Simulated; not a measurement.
HfTi2: convergence with k mesh

Input of the first run (k mesh 3 × 3 × 2); the others differ in this setting and in those tied to it:

File input.yaml:

```yaml
crystal:
  lattice:
    - [3.14546521, 0.0, 0.0]
    - [-1.5727326, 2.72405278, 0.0]
    - [0.0, 0.0, 5.41149947]
  atoms:
    - { symbol: Hf, position: [0.0, 0.0, 0.0] }
    - { symbol: Ti, position: [0.66666667, 0.33333333, 0.26280001] }
    - { symbol: Ti, position: [0.33333333, 0.66666667, 0.73719999] }
hamiltonian:
  xc: pbe
  pseudopotentials: { kind: nc }
kpoints:
  mp_grid: { grid: [3, 3, 2] }
scf:
  occupations: { method: fermi_dirac, width: 0.05 }
output:
  forces: true
  stress: true
  eigenvalues: true
```

Potentials or basis: NC.

Command:

```bash
$ dft run input.yaml --threads 2 --pin off --max-ram 5632MiB --backend cpu --events-out ev --progress --plain --runs-dir out
```

The cell was built by a generator and needn't be a form met in nature.

Hardware: 2 threads of Intel(R) Xeon(R) Platinum 8259CL CPU @ 2.50GHz (Skylake/Cascade Lake), with other jobs on the host.

The values tried are 3 × 3 × 2, 4 × 4 × 2, 5 × 5 × 3, 6 × 6 × 3, 7 × 7 × 4, 9 × 9 × 5, 11 × 11 × 6, 13 × 13 × 7, 16 × 16 × 8, loosest first. From which on does the energy stay within 1 meV/atom of the tightest run that finished?

From 13 × 13 × 7 on.

```csv
k mesh,"energy less the tightest run, at zero smearing (meV/atom)",pressure (GPa),largest force (eV/Å),SCF cycles,CPU time (s),peak memory (GiB)
3 × 3 × 2,26.44,55.94,7.289,9,3,0.36
4 × 4 × 2,51.84,55.65,7.000,9,3.4,0.38
5 × 5 × 3,1.57,55.11,6.933,10,5.5,0.41
6 × 6 × 3,-10.15,56.02,7.543,9,5.6,0.42
7 × 7 × 4,11.17,56.43,7.626,9,8.9,0.45
9 × 9 × 5,-3.96,55.60,7.287,9,16,0.5
11 × 11 × 6,2.69,55.72,7.312,9,24,0.6
13 × 13 × 7,-0.33,55.83,7.382,9,35,0.71
16 × 16 × 8,0.00,55.70,7.305,9,57,0.94
```

Not settled before the last step: the pressure (to 0.1 GPa), the largest force (to 0.005 eV/Å). Meshes of other sizes hit other points, so gaps and Fermi surfaces needn't settle smoothly. The tightest run that finished is the yardstick and may itself not be fully converged.

Caveat, for the tightest run too: the pressure on the cell as given is tens of GPa; forces of over 1 eV/Å show positions far from the minimum, so gaps and moduli don't describe the material at rest. The run has no spin-orbit coupling, so splittings on Hf are missing.
